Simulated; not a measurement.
# LaBe: one candidate of a structure search

Where does this trial cell of LaBe go when cell and atoms are let free?

Computed with an electronic-structure code (DFT PBE, scalar-relativistic, plane waves, PAW, unless a step's input says otherwise).

**1. The structure to begin with**

It takes space group P4/mmm (No. 123, tetragonal). The conventional cell has a = 2.658 Å, b = 2.658 Å, c = 4.113 Å, α = 90.00°, β = 90.00°, γ = 90.00°. La (site symmetry 4/mmm) has 4 La at 2.66 Å and 8 Be at 2.79 Å as nearest neighbours. Around Be (site symmetry 4/mmm) lie 4 Be at 2.66 Å and 8 La at 2.79 Å.

Coordinates:

```cif
data_structure
_symmetry_space_group_name_H-M 'P 1'
_symmetry_Int_Tables_number 1
_cell_length_a 2.6575
_cell_length_b 2.6575
_cell_length_c 4.1131
_cell_angle_alpha 90.000
_cell_angle_beta 90.000
_cell_angle_gamma 90.000
_cell_volume 29.05
loop_
_atom_site_label
_atom_site_type_symbol
_atom_site_fract_x
_atom_site_fract_y
_atom_site_fract_z
_atom_site_occupancy
La1 La 0.50000 0.50000 0.50000 1
Be1 Be 0.00000 0.00000 0.00000 1
```

The cell is invented: random cell by space group and Wyckoff sites (P4/mmm, No. 123). Lengths come from tabulated atomic sizes and are only a guess.

**2. Probe: one point on a coarse mesh**

Contents of input.yaml:

```yaml
crystal:
  lattice:
    - [2.65753647, 0.0, 0.0]
    - [0.0, 2.65753647, 0.0]
    - [0.0, 0.0, 4.11310554]
  atoms:
    - { symbol: La, position: [0.5, 0.5, 0.5] }
    - { symbol: Be, position: [0.0, 0.0, 0.0] }
basis:
  ecutwfc: 420
kpoints:
  mp_grid: { grid: [6, 6, 4] }
hamiltonian:
  xc: pbe
scf:
  occupations: { method: gaussian, width: 0.1 }
  lower_state_search: "off"
output:
  forces: true
  stress: true
  eigenvalues: true
```

Started as:

```sh
dft run input.yaml --threads 1 --pin off --max-ram 2560MiB --backend cpu --events-out ev --progress --plain --runs-dir out
```

The log of the run, cut to the lines that bear on the results:

```text
[...]
SCF converged after 7 iterations
Free energy (F): -6340.383723 eV
[...]
E sigma→0 (E₀):  -6340.374761 eV
Entropy (-TS):   -0.017924 eV (-8.962 meV/atom)
Fermi energy:    16.604009 eV
[...]
--- Forces (eV/Å), atoms counted from 1 ---
  atom   1  La     0.00000000     0.00000000     0.00000000
  atom   2  Be    -0.00000000     0.00000000     0.00000000
[...]
--- Stress (GPa, compression-positive) ---
       54.976388       0.000000       0.000000
        0.000000      54.976388       0.000000
        0.000000       0.000000      29.488393
  P = ⅓ Tr σ = 46.4804 GPa (464.804 kbar)
--- Band table (eV; the first three rows and the last of 30) ---
  k-point 0: bands = ["-16.8513", "-0.3964", "4.1900", "4.1900", "10.2434", "14.8678", "16.5815", "18.8020", "18.9665", "20.2084", "20.2084"]
[...]
```

It took 0.81 s on 1 thread of Arm Neoverse V2, shared host; peak memory 0.28 GiB.

Read-out: pressure 46.5 GPa, largest force 0.00 eV/Å, gap on this mesh none (metal). A cheap, loose relaxation comes first.

**3. Rough relaxation on the coarse mesh**

input.yaml: that of step 2 with these lines changed.

```diff
@@ -21 +21,6 @@
   eigenvalues: true
+relax:
+  adjacent_minimum: "off"
+  f_tol: 0.04
+  max_steps: 70
+  cell: { stress_tol: 0.4 }
```

Started as:

```sh
dft run input.yaml --threads 1 --pin off --max-ram 2560MiB --backend cpu --events-out ev --progress --plain --runs-dir out
```

The log of the run:

```text
Warning: RAYON_NUM_THREADS=1 ignored (pool sized by the plan → 1); use --threads N
Engine: dft, aarch64-unknown-linux-gnu
Pseudopotentials: kind: paw
Pseudopotential: La, paw, valence charge 11, recommended cutoff 420 eV (normal), La.paw
Pseudopotential: Be, paw, valence charge 2, recommended cutoff 420 eV (normal), Be.paw
Functional definition: PBE
  parameter kappa = 0.804
  parameter beta = 0.06672455060314922
  exchange = pbe_x(kappa = kappa, mu = beta*pi^2/3)
  correlation = pbe_c(beta = beta)
Crystal: 2 atoms, lattice volume = 29.049 Å³
Basis set: ecut = 420 eV, 569 PW (Γ), exchange–correlation on 36×36×60 points (8 copies of the dense FFT grid, shifted against one another)
Bands: 11, of which v1, the nominal top of the filled ones, is band 7 counted from 1 (6 counted from 0)
Symmetry: 16 space group operations
Space group: P4/mmm (ITA 123), of the structure as read, at distance tolerance 3.1e-5 Å
k-points: 30 of 144
Non-local potential: La, projectors of the file, l = 0: 3, l = 1: 2, l = 2: 2, l = 3: 3
Non-local potential: Be, projectors of the file, l = 0: 2, l = 1: 2, l = 2: 1
PAW form: soft (Blöchl's): semilocal exchange-correlation on the pseudo side does not see the compensation charge
PAW one-centre angular grid: La, 590 points (default); XC on 64 Gauss nodes
PAW one-centre angular grid: Be, 110 points (default); XC on 64 Gauss nodes
Initial density: superposition of atomic densities (neutral atoms: chi_scale 0, normalization atom), corrected by the library's trained network
Initial wavefunctions: pseudopotential atomic-orbital guess
Functional: x = pbe(κ = 0.804, μ = 0.2195149727645171), c = pbe(β = 0.06672455060314922)
SCF iter   1: F=—  HF=-6340.418542 eV  |F-HF|=—  |Δ(HF+E_count)|=         —  Δρ=2.02e-2  dr2=1.14e-1  ethr=1.77e-3  ⟨swp⟩=5.1  Hψ=1910  notcnv=0
preconditioner: auto → none  [metal: Δε(μ)=0.046 eV  Ē_g=12.026 eV  σ=0.100 eV  W_gap=0.24  n_scr=6 (ndim 8)  ℏωp=22.9 eV  f_vac=0.000  D(μ)=3.32/eV (n_scr^D=44)  sad-step TF]
SCF iter   2: F=—  HF=-6340.390094 eV  |F-HF|=—  |Δ(HF+E_count)|=   2.84e-2  Δρ=9.37e-3  dr2=2.28e-2  ethr=8.79e-4  ⟨swp⟩=2.1  Hψ=687  notcnv=0  defer=6
SCF iter   3: F=—  HF=-6340.389075 eV  |F-HF|=—  |Δ(HF+E_count)|=   1.02e-3  Δρ=5.38e-3  dr2=2.83e-2  ethr=1.75e-4  ⟨swp⟩=2.0  Hψ=538  notcnv=0  defer=6
SCF iter   4: F=—  HF=-6340.383687 eV  |F-HF|=—  |Δ(HF+E_count)|=   5.39e-3  Δρ=1.56e-3  dr2=6.42e-4  ethr=1.75e-4  ⟨swp⟩=2.3  Hψ=547  notcnv=0  defer=6
SCF iter   5: F=—  HF=-6340.383681 eV  |F-HF|=—  |Δ(HF+E_count)|=   6.21e-6  Δρ=3.42e-4  dr2=3.29e-5  ethr=4.94e-6  ⟨swp⟩=2.1  Hψ=602  notcnv=0  defer=6
SCF iter   6: F=—  HF=-6340.383723 eV  |F-HF|=—  |Δ(HF+E_count)|=   4.19e-5  Δρ=5.51e-5  dr2=5.30e-7  ethr=2.53e-7  ⟨swp⟩=2.5  Hψ=498  notcnv=0  defer=6
SCF iter   7: F=-6340.383723 eV  HF=-6340.383723 eV  |F-HF|=2.30e-8  |Δ(HF+E_count)|=   6.40e-8  Δρ=8.61e-6  dr2=2.57e-8  ethr=7.69e-10  ⟨swp⟩=6.8  Hψ=1793  notcnv=0
SCF 1 converged in 7 iterations: F = -6340.383723 eV  dr2 = 2.57e-8
relax step   1: F+E_penalty+E_count = -6340.38372297 eV  Δ(F+E_penalty+E_count) = +0.000e0 eV  max|allowed force component| = 5.128e-30 eV/Å  Δτ_max = 0.0000 Å  P = +46.480 GPa  Ω = 29.049 Å³  (7 SCF iters, dr2 threshold 1.00e-7 eV, accepted)
Crystal: 2 atoms, lattice volume = 32.793 Å³
Basis set: ecut = 420 eV, 651 PW (Γ), exchange–correlation on 36×36×60 points (8 copies of the dense FFT grid, shifted against one another)
Initial density: handed on by an earlier stage of this run
Initial wavefunctions: those handed on with the density
iter 1 solved again at ethr=8.20e-4 eV; its pass at ethr=3.10e-3 eV (dr2=1.07e-1 eV) is discarded
SCF iter   1: F=—  HF=-6341.281876 eV  |F-HF|=—  |Δ(HF+E_count)|=         —  Δρ=1.25e-2  dr2=1.09e-1  ethr=8.20e-4  ⟨swp⟩=1.0  Hψ=3239  notcnv=0
preconditioner: auto → none  [metal: Δε(μ)=0.073 eV  Ē_g=11.923 eV  σ=0.100 eV  W_gap=0.38  n_scr=6 (ndim 8)  ℏωp=21.5 eV  f_vac=0.000  D(μ)=2.80/eV (n_scr^D=36)]
SCF iter   2: F=—  HF=-6341.274307 eV  |F-HF|=—  |Δ(HF+E_count)|=   7.57e-3  Δρ=9.92e-3  dr2=1.10e-1  ethr=8.20e-4  ⟨swp⟩=3.4  Hψ=672  notcnv=0
SCF iter   3: F=—  HF=-6341.252405 eV  |F-HF|=—  |Δ(HF+E_count)|=   2.19e-2  Δρ=3.01e-3  dr2=3.93e-3  ethr=8.20e-4  ⟨swp⟩=2.3  Hψ=653  notcnv=0  defer=1
SCF iter   4: F=—  HF=-6341.251098 eV  |F-HF|=—  |Δ(HF+E_count)|=   1.31e-3  Δρ=9.40e-4  dr2=1.56e-4  ethr=3.02e-5  ⟨swp⟩=2.8  Hψ=622  notcnv=0  defer=2
SCF iter   5: F=—  HF=-6341.251208 eV  |F-HF|=—  |Δ(HF+E_count)|=   1.09e-4  Δρ=2.30e-4  dr2=5.13e-5  ethr=1.20e-6  ⟨swp⟩=2.0  Hψ=422  notcnv=0  defer=3
SCF iter   6: F=—  HF=-6341.251198 eV  |F-HF|=—  |Δ(HF+E_count)|=   9.39e-6  Δρ=6.41e-5  dr2=4.20e-6  ethr=3.95e-7  ⟨swp⟩=1.1  Hψ=339  notcnv=0  defer=3
SCF iter   7: F=-6341.251198 eV  HF=-6341.251198 eV  |F-HF|=1.64e-9  |Δ(HF+E_count)|=   5.88e-7  Δρ=5.86e-6  dr2=9.51e-9  ethr=1.54e-9  ⟨swp⟩=5.2  Hψ=1763  notcnv=0
the search or the solves at the SCF's close seem to have found levels that the self-consistency loop had missed (the run counts 1). By its estimate they hold under 1e-12 electrons; where the run keeps them, the occupations were computed again with them
SCF 2 converged in 7 iterations: F = -6341.251198 eV  dr2 = 9.51e-9
relax step   2: F+E_penalty+E_count = -6341.25119754 eV  Δ(F+E_penalty+E_count) = -8.675e-1 eV  max|allowed force component| = 3.254e-30 eV/Å  Δτ_max = 0.0000 Å  P = +24.801 GPa  Ω = 32.793 Å³  energy of the carried Pulay correction = -5.391e-4 eV  (7 SCF iters, dr2 threshold 2.00e-7 eV, accepted)
Crystal: 2 atoms, lattice volume = 36.600 Å³
Basis set: ecut = 420 eV, 691 PW (Γ), exchange–correlation on 36×36×60 points (8 copies of the dense FFT grid, shifted against one another)
iter 1 solved again at ethr=7.02e-4 eV; its pass at ethr=3.10e-3 eV (dr2=9.13e-2 eV) is discarded
SCF iter   1: F=—  HF=-6341.751429 eV  |F-HF|=—  |Δ(HF+E_count)|=         —  Δρ=1.11e-2  dr2=9.34e-2  ethr=7.02e-4  ⟨swp⟩=1.1  Hψ=3388  notcnv=0
preconditioner: auto → none  [metal: Δε(μ)=0.042 eV  Ē_g=11.609 eV  σ=0.100 eV  W_gap=0.23  n_scr=6 (ndim 8)  ℏωp=20.4 eV  f_vac=0.000  D(μ)=3.25/eV (n_scr^D=36)]
SCF iter   2: F=—  HF=-6341.741123 eV  |F-HF|=—  |Δ(HF+E_count)|=   1.03e-2  Δρ=7.09e-3  dr2=6.10e-2  ethr=7.02e-4  ⟨swp⟩=3.7  Hψ=696  notcnv=0
SCF iter   3: F=—  HF=-6341.727146 eV  |F-HF|=—  |Δ(HF+E_count)|=   1.40e-2  Δρ=2.56e-3  dr2=2.10e-3  ethr=4.69e-4  ⟨swp⟩=2.4  Hψ=648  notcnv=0  defer=1
SCF iter   4: F=—  HF=-6341.726572 eV  |F-HF|=—  |Δ(HF+E_count)|=   5.74e-4  Δρ=8.12e-4  dr2=1.49e-4  ethr=1.62e-5  ⟨swp⟩=1.9  Hψ=517  notcnv=0  defer=1
SCF iter   5: F=—  HF=-6341.726626 eV  |F-HF|=—  |Δ(HF+E_count)|=   5.45e-5  Δρ=1.11e-4  dr2=2.27e-6  ethr=1.14e-6  ⟨swp⟩=2.1  Hψ=461  notcnv=0  defer=1
SCF iter   6: F=-6341.726626 eV  HF=-6341.726626 eV  |F-HF|=7.94e-8  |Δ(HF+E_count)|=   1.33e-7  Δρ=1.19e-5  dr2=1.02e-7  ethr=1.54e-9  ⟨swp⟩=7.9  Hψ=2059  notcnv=0
SCF 3 converged in 6 iterations: F = -6341.726626 eV  dr2 = 1.02e-7
relax step   3: F+E_penalty+E_count = -6341.72662604 eV  Δ(F+E_penalty+E_count) = -4.754e-1 eV  max|allowed force component| = 1.220e-30 eV/Å  Δτ_max = 0.0000 Å  P = +12.523 GPa  Ω = 36.600 Å³  energy of the carried Pulay correction = -1.025e-3 eV  (6 SCF iters, dr2 threshold 2.00e-7 eV, accepted)
[... from here on, the SCF cycles and remarks between the steps are left out ...]
relax step   4: F+E_penalty+E_count = -6341.98227007 eV  Δ(F+E_penalty+E_count) = -2.556e-1 eV  max|allowed force component| = 1.156e-30 eV/Å  Δτ_max = 0.0000 Å  P = +5.824 GPa  Ω = 40.063 Å³  energy of the carried Pulay correction = -1.421e-3 eV  (6 SCF iters, dr2 threshold 2.00e-7 eV, accepted)
relax step   5: F+E_penalty+E_count = -6342.11327955 eV  Δ(F+E_penalty+E_count) = -1.310e-1 eV  max|allowed force component| = 6.742e-30 eV/Å  Δτ_max = 0.0000 Å  P = +2.127 GPa  Ω = 42.798 Å³  energy of the carried Pulay correction = -1.707e-3 eV  (6 SCF iters, dr2 threshold 2.00e-7 eV, accepted)
relax step   6: F+E_penalty+E_count = -6342.19470354 eV  Δ(F+E_penalty+E_count) = -8.142e-2 eV  max|allowed force component| = 1.997e-30 eV/Å  Δτ_max = 0.0000 Å  P = +0.618 GPa  Ω = 44.453 Å³  energy of the carried Pulay correction = -1.870e-3 eV  (6 SCF iters, dr2 threshold 2.00e-7 eV, accepted)
relax step   7: F+E_penalty+E_count = -6342.25529351 eV  Δ(F+E_penalty+E_count) = -6.059e-2 eV  max|allowed force component| = 2.009e-30 eV/Å  Δτ_max = 0.0000 Å  P = -0.209 GPa  Ω = 44.930 Å³  energy of the carried Pulay correction = -1.916e-3 eV  (6 SCF iters, dr2 threshold 2.00e-7 eV, accepted)
relax step   8: F+E_penalty+E_count = -6342.28765951 eV  Δ(F+E_penalty+E_count) = -3.237e-2 eV  max|allowed force component| = 1.159e-30 eV/Å  Δτ_max = 0.0000 Å  P = -0.275 GPa  Ω = 44.401 Å³  energy of the carried Pulay correction = -1.866e-3 eV  (5 SCF iters, dr2 threshold 2.00e-7 eV, accepted)
relax step   9: F+E_penalty+E_count = -6342.28675600 eV  Δ(F+E_penalty+E_count) = +9.035e-4 eV  max|allowed force component| = 4.154e-30 eV/Å  Δτ_max = 0.0000 Å  P = +0.796 GPa  Ω = 43.746 Å³  energy of the carried Pulay correction = -1.802e-3 eV  (5 SCF iters, dr2 threshold 2.00e-7 eV, rejected (line search))
relax step  10: F+E_penalty+E_count = -6342.28798548 eV  Δ(F+E_penalty+E_count) = -3.260e-4 eV  max|allowed force component| = 1.159e-30 eV/Å  Δτ_max = 0.0000 Å  P = +0.088 GPa  Ω = 44.209 Å³  energy of the carried Pulay correction = -1.847e-3 eV  (6 SCF iters, accepted)
relax step  11: F+E_penalty+E_count = -6342.40956284 eV  Δ(F+E_penalty+E_count) = -1.216e-1 eV  max|allowed force component| = 8.012e-31 eV/Å  Δτ_max = 0.0000 Å  P = +2.535 GPa  Ω = 44.209 Å³  stress off target by 3.62e0 GPa  SCF on the basis re-selected at this cell (its energy is not comparable with the rows above)  (6 SCF iters)
relax step  12: F+E_penalty+E_count = -6342.43410797 eV  Δ(F+E_penalty+E_count) = -2.455e-2 eV  max|allowed force component| = 8.135e-31 eV/Å  Δτ_max = 0.0000 Å  P = +0.697 GPa  Ω = 45.623 Å³  energy of the carried Pulay correction = -1.115e-4 eV  (5 SCF iters, dr2 threshold 2.00e-7 eV, accepted)
relax step  13: F+E_penalty+E_count = -6342.43759260 eV  Δ(F+E_penalty+E_count) = -3.485e-3 eV  max|allowed force component| = 0.000e0 eV/Å  Δτ_max = 0.0000 Å  P = -0.006 GPa  Ω = 46.191 Å³  energy of the carried Pulay correction = -1.677e-4 eV  (5 SCF iters, dr2 threshold 2.00e-7 eV, accepted)
iter 1 solved again at ethr=5.05e-8 eV; its pass at ethr=3.10e-3 eV (dr2=6.56e-6 eV) is discarded
SCF iter   1: F=—  HF=-6342.437628 eV  |F-HF|=—  |Δ(HF+E_count)|=         —  Δρ=2.29e-5  dr2=3.33e-8  ethr=5.05e-8  ⟨swp⟩=3.0  Hψ=2898  notcnv=0
preconditioner: auto → none  [insulator: Δε(μ)=0.188 eV  Ē_g=11.230 eV  σ=0.100 eV  W_gap=0.82  n_scr=6 (ndim 8)  ℏωp=18.1 eV  f_vac=0.000  D(μ)=0.83/eV (n_scr^D=6)  ε∞_Penn≈3.6]
SCF iter   2: F=—  HF=-6342.437749 eV  |F-HF|=—  |Δ(HF+E_count)|=   1.21e-4  Δρ=1.19e-5  dr2=9.30e-9  ethr=2.56e-10  ⟨swp⟩=2.0  Hψ=523  notcnv=0
SCF iter   3: F=—  HF=-6342.437749 eV  |F-HF|=—  |Δ(HF+E_count)|=   6.08e-8  Δρ=1.98e-6  dr2=3.23e-9  ethr=7.15e-11  ⟨swp⟩=2.0  Hψ=524  notcnv=0
SCF iter   4: F=-6342.437749 eV  HF=-6342.437749 eV  |F-HF|=1.27e-11  |Δ(HF+E_count)|=  5.69e-10  Δρ=4.09e-7  dr2=2.34e-11  ethr=9.85e-12  ⟨swp⟩=4.0  Hψ=1044  notcnv=0
SCF 14 converged in 4 iterations: F = -6342.437749 eV  dr2 = 2.34e-11
relax step  14: F+E_penalty+E_count = -6342.43774900 eV  Δ(F+E_penalty+E_count) = -1.564e-4 eV  max|allowed force component| = 9.368e-30 eV/Å  Δτ_max = 0.0000 Å  P = -0.009 GPa  Ω = 46.191 Å³  stress off target by 1.43e-1 GPa  SCF on the basis re-selected at this cell (its energy is not comparable with the rows above)  (4 SCF iters)
basis re-selected at this cell: Δ(F+E_penalty+E_count) = -1.564e-4 eV, ΔP = -0.003 GPa vs the last step (what re-selecting the basis moved, of the pressure what is left beyond the Pulay correction that the steps carried, after the strain that the cell walked since its last selection, with what the two solves' SCF thresholds leave and, on support functions, any second-order correction that the steps lacked; it is no measure of the basis error at this ecutwfc). This SCF's stress stands 1.43e-1 GPa from its target on what of the cell is left free (relax.cell.stress_tol is 4.00e-1 GPa) and its largest allowed force component is 9.37e-30 eV/Å (relax.f_tol is 4.00e-2 eV/Å): within both
SCF converged after 4 iterations
Free energy (F): -6342.437749 eV
Harris-Foulkes:  -6342.437749 eV  (|F-HF|=1.27e-11)
Internal energy: -6342.433576 eV  (E = F + TS)
E sigma→0 (E₀):  -6342.435662 eV
Entropy (-TS):   -0.004173 eV (-2.087 meV/atom)
Fermi energy:    9.812354 eV
--- Per-component energies (eV) ---
  E_band       = -41.965790
  E_kinetic    = 209.443857
  E_local      = -352.130538  (includes V_loc(G=0)·N_el)
  E_nonlocal   = 100.317402
  E_hartree    = 115.757556
  E_xc         = -157.627838
  E_vxc        = -166.466393  (∫ρ·V_xc dr)
  E_paw        = -5475.734363  (= ΣΔE_a)
  E_vpaw       = -64.645213  (= ΣTr[D̂ρ^β])
  E_aug_tail   = -0.000001  (compensation charges beyond the density's cutoff)
  E_ewald      = -782.459650
  E_smearing   = -0.004173  (= −TS)
  E_closure    = 0.000000  (closes the sum)
  Σ components = -6342.437749   (vs F -6342.437749, Δ=0.00e0)
--- Forces (eV/Å), atoms counted from 1 ---
  atom   1  La    -0.00000000    -0.00000000     0.00000000
  atom   2  Be    -0.00000000     0.00000000     0.00000000
  max |Σ_I F_I| component: 1.91e-29 eV/Å
--- Stress (GPa, compression-positive) ---
        0.057827       0.000000       0.000000
        0.000000       0.057827       0.000000
        0.000000       0.000000      -0.143282
  P = ⅓ Tr σ = -0.0092 GPa (-0.092 kbar)
--- Band table (eV; the first three rows and the last of 30) ---
  k-point 0: bands = ["-22.6059", "-5.8361", "-5.8034", "-5.8034", "4.7872", "9.3385", "9.3450", "11.7700", "11.8080", "11.8080", "12.0893"]
  k-point 1: bands = ["-22.5553", "-6.4171", "-5.7464", "-5.7464", "5.7383", "9.5142", "9.6896", "11.5669", "11.5669", "11.5760", "11.9246"]
  k-point 2: bands = ["-22.5037", "-6.9300", "-5.6882", "-5.6882", "7.4358", "7.9243", "10.1816", "11.0732", "11.0732", "11.6304", "12.0222"]
  k-point 29: bands = ["-22.2842", "-6.6084", "-6.6084", "-6.5324", "7.5516", "7.5572", "7.5572", "9.5190", "12.1443", "12.1443", "12.1619"]
--- Relaxed structure (12 steps of the walk, 11 accepted, 2 SCFs on fresh bases) ---
  F+E_penalty+E_count = -6342.43774900 eV   max|allowed force component| = 9.368e-30 eV/Å   (the final SCF, on the basis selected at the relaxed cell)
  cell:  # Å, volume = 46.1913 Å³
    - [3.573963943365102, -2.3309787510867857e-33, 0.0]
    - [-2.9969726799687245e-33, 3.573963943365102, 0.0]
    - [0.0, 0.0, 3.616262382752903]
  atoms:
    - { symbol: La, position: [0.5000000000000001, 0.5000000000000001, 0.5] }
    - { symbol: Be, position: [1.5966156839714522e-34, 3.2272019144103825e-35, 0.0] }
```

Run time: 13 s. Hardware: 1 thread of Arm Neoverse V2, shared host; peak memory 0.31 GiB.

Relaxation path:

```
step  energy from step 1 (eV/cell)  largest force component (eV/Å)  pressure (GPa)  volume (Å³)
   1                        0.0000                          0.0000           46.48        29.05
   2                       -0.8675                          0.0000           24.80        32.79
   3                       -1.3429                          0.0000           12.52        36.60
   4                       -1.5985                          0.0000            5.82        40.06
   5                       -1.7296                          0.0000            2.13        42.80
   6                       -1.8110                          0.0000            0.62        44.45
   7                       -1.8716                          0.0000           -0.21        44.93
   8                       -1.9039                          0.0000           -0.27        44.40
   9                       -1.9030                          0.0000            0.80        43.75
  10                       -1.9043                          0.0000            0.09        44.21
  11                       -2.0258                          0.0000            2.54        44.21
  12                       -2.0504                          0.0000            0.70        45.62
  13                       -2.0539                          0.0000           -0.01        46.19
  14                       -2.0540                          0.0000           -0.01        46.19
```

Step 1 is the start. Steps 11, 14 each repeat the geometry before them on a plane-wave basis chosen anew, so the energy can jump there without any move. Step 9 was tried and not accepted.

|  | before | after | change |
| --- | --- | --- | --- |
| a (Å) | 2.658 | 3.574 | +34.5 % |
| b (Å) | 2.658 | 3.574 | +34.5 % |
| c (Å) | 4.113 | 3.616 | -12.1 % |
| volume (Å³/atom) | 14.52 | 23.10 | +59.0 % |
| shortest distance (Å) | 2.658 | 3.107 | +16.9 % |
| space group (0.01 Å) | P4/mmm | P4/mmm | same |

Forces and stress were held to the start's 16 operations: a distortion of lower symmetry was not tested.

**4. Another rough relaxation**

The end of the coarse run is made exact in the group found at a tolerance of 0.06 Å and reduced to its primitive cell.

input.yaml: that of step 3 with these lines changed.

```diff
@@ -2,5 +2,5 @@
   lattice:
-    - [2.65753647, 0.0, 0.0]
-    - [0.0, 2.65753647, 0.0]
-    - [0.0, 0.0, 4.11310554]
+    - [3.5880634232, 0.0, 0.0]
+    - [0.0, 3.5880634232, 0.0]
+    - [0.0, 0.0, 3.5880634232]
   atoms:
@@ -11,3 +11,3 @@
 kpoints:
-  mp_grid: { grid: [6, 6, 4] }
+  mp_grid: { grid: [6, 6, 6] }
 hamiltonian:
```

Started as:

```sh
dft run input.yaml --threads 1 --pin off --max-ram 2560MiB --backend cpu --events-out ev --progress --plain --runs-dir out
```

The log of the run, cut to the lines that bear on the results:

```text
[...]
relax step   2: F+E_penalty+E_count = -6342.39807368 eV  Δ(F+E_penalty+E_count) = -5.730e-11 eV  max|allowed force component| = 1.524e-30 eV/Å  Δτ_max = 0.0000 Å  P = +0.251 GPa  Ω = 46.193 Å³  stress off target by 2.51e-1 GPa  SCF on the basis re-selected at this cell (its energy is not [...]
SCF converged after 3 iterations
Free energy (F): -6342.398074 eV
[...]
E sigma→0 (E₀):  -6342.394512 eV
Entropy (-TS):   -0.007123 eV (-3.561 meV/atom)
Fermi energy:    9.793423 eV
[...]
--- Forces (eV/Å), atoms counted from 1 ---
  atom   1  La     0.00000000    -0.00000000     0.00000000
  atom   2  Be    -0.00000000     0.00000000     0.00000000
[...]
--- Stress (GPa, compression-positive) ---
        0.251469       0.000000       0.000000
        0.000000       0.251469       0.000000
        0.000000      -0.000000       0.251469
  P = ⅓ Tr σ = 0.2515 GPa (2.515 kbar)
--- Band table (eV; the first three rows and the last of 20) ---
  k-point 0: bands = ["-22.6106", "-5.8220", "-5.8220", "-5.8220", "4.7954", "9.3373", "9.3373", "11.8030", "11.8030", "11.8030", "12.1134"]
[...]
--- Relaxed structure (1 steps of the walk, 1 accepted, 1 SCFs on fresh bases) ---
  F+E_penalty+E_count = -6342.39807368 eV   max|allowed force component| = 1.524e-30 eV/Å   (the final SCF, on the basis selected at the relaxed cell)
  cell:  # Å, volume = 46.1934 Å³
    - [3.5880634232, 0.0, 0.0]
    - [0.0, 3.5880634232, 0.0]
    - [0.0, 0.0, 3.5880634232]
  atoms:
    - { symbol: La, position: [0.5, 0.5, 0.5] }
    - { symbol: Be, position: [0.0, 0.0, 0.0] }
```

It took 1.5 s on 1 thread of Arm Neoverse V2, shared host; peak memory 0.29 GiB.

(Part 1 of 2 ends here.)
